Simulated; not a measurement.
Debugging a geometry optimisation of FH₄SiSn, SMILES [F][SnH][SiH3] (unnamed code through its Python package).

Script `fh4sisn_opt.py`:
```python
# -*- coding: utf-8 -*-
"""Relax the FH4SiSn molecule."""

import dft as az
import numpy as np

GEOMETRY = """
F    -1.71550   -1.64900    1.32570
Sn   -0.30960   -1.47090    0.03620
Si    0.56350    0.88040    0.03230
H    -0.82070   -1.84700   -1.56850
H     1.70110    0.97630   -0.93870
H     1.08970    1.22430    1.39020
H    -0.44730    1.81780   -0.32290
"""


def main():
    fh4sisn = az.Crystal.molecule()
    for line in GEOMETRY.strip().splitlines():
        symbol, *xyz = line.split()
        fh4sisn = fh4sisn.atom(symbol, [float(v) for v in xyz])

    setup = (
        fh4sisn.calculation()
        .basis(gaussian="def2-SVP")
        .functional("B3LYP")
        .spin("collinear", total=1)
    )
    symbols = [site.symbol for site in fh4sisn.cartesian_sites]
    start = np.array([site.position_ang for site in fh4sisn.cartesian_sites], dtype=float)
    def progress(event):
        if event["event"] == "relax_step":
            row = event["data"]
            print(f"step {row['step']:3d}  E = {row['lagrangian_ev']:.6f} eV  largest force component {row['allowed_force_max_ev_ang']:.4f} eV/A")


    r = setup.relax(force_tolerance=0.01, max_steps=30).session().execute(on_event=progress).report
    end = np.array(r["positions_ang"])

    for key in ("converged", "free_energy_ev", "reference_energy_ev", "n_frozen", "n_occupied", "n_virtual"):
        print(f"{key:22s} {r[key]}")

    print("final positions (A) and the move of each atom")
    for symbol, xyz, old in zip(symbols, end, start):
        print(f"{symbol:2s} {xyz[0]:10.5f} {xyz[1]:10.5f} {xyz[2]:10.5f}   {np.linalg.norm(xyz - old):7.4f}")
    with open("fh4sisn_opt.xyz", "w") as handle:
        handle.write(f"{len(symbols)}\nrelaxed FH4SiSn\n")
        handle.writelines(f"{s:2s} {x:11.6f} {y:11.6f} {z:11.6f}\n" for s, (x, y, z) in zip(symbols, end))


if __name__ == "__main__":
    main()
```

`python fh4sisn_opt.py` gives:
```text
Traceback (most recent call last):
  File "fh4sisn_opt.py", line 53, in <module>
    main()
    ~~~~^^
  File "fh4sisn_opt.py", line 38, in main
    r = setup.relax(force_tolerance=0.01, max_steps=30).session().execute(on_event=progress).report
        ^^^^^^^^^^^^^^^^^^^^^^^^^^^^^^^^^^^^^^^^^^^^^^^^^^^^^^^^^^^^^^^^^
AttributeError: 'dft.Session' object has no attribute 'execute'
```

Find the fault and give the corrected script.

The fault: a session has to be planned before it's executed. The cap on steps that the faulty run carried goes too. The correction:

```diff
--- before
+++ after
@@ -37,3 +37,3 @@
 
-    r = setup.relax(force_tolerance=0.01, max_steps=30).session().execute(on_event=progress).report
+    r = setup.relax(force_tolerance=0.01).session().plan().execute(on_event=progress).report
     end = np.array(r["positions_ang"])
```

The mended script runs so:

Output of `python fh4sisn_opt.py`:
```text
step   1  E = -16488.369138 eV  largest force component 1.4087 eV/A
step   2  E = -16488.578673 eV  largest force component 0.4451 eV/A
step   3  E = -16488.594685 eV  largest force component 0.1374 eV/A
step   4  E = -16488.596434 eV  largest force component 0.0273 eV/A
step   5  E = -16488.591097 eV  largest force component 0.1782 eV/A
step   6  E = -16488.598070 eV  largest force component 0.0429 eV/A
step   7  E = -16488.598368 eV  largest force component 0.0083 eV/A
converged              True
free_energy_ev         -16488.598617468757
reference_energy_ev    -16488.598617468757
n_frozen               0
n_occupied             [25, 24]
n_virtual              [53, 54]
final positions (A) and the move of each atom
F    -1.75082   -1.60120    1.22676    0.1154
Sn   -0.21685   -1.57260   -0.00530    0.1438
Si    0.61962    0.93834    0.05788    0.0846
H    -0.97251   -2.02302   -1.52340    0.2368
H     1.73868    1.06346   -0.92182    0.0964
H     1.12032    1.24424    1.42700    0.0519
H    -0.47725    1.88268   -0.30682    0.0732
```

`fh4sisn_opt.xyz`, as written:
```text
7
relaxed FH4SiSn
F    -1.750817   -1.601196    1.226758
Sn   -0.216850   -1.572600   -0.005300
Si    0.619622    0.938339    0.057878
H    -0.972506   -2.023019   -1.523395
H     1.738679    1.063461   -0.921822
H     1.120320    1.244239    1.427002
H    -0.477247    1.882676   -0.306821
```

Reading the output:
- Total energies depend on the basis set; only differences at equal settings carry meaning.
- The end point is the stationary point reached from this start; no frequency run checks that it is a minimum, and the basis set is modest.
- def2 sets replace the cores of elements past krypton by effective core potentials.
- b3lyp holds the VWN-RPA fit, as in Gaussian; the form of ORCA and Turbomole is b3lyp5.
- Wall time of the script: 25 s on 1 thread of INTEL(R) XEON(R) PLATINUM 8581C CPU @ 2.30GHz (Emerald Rapids) (shared host), peak memory 0.3 GiB.
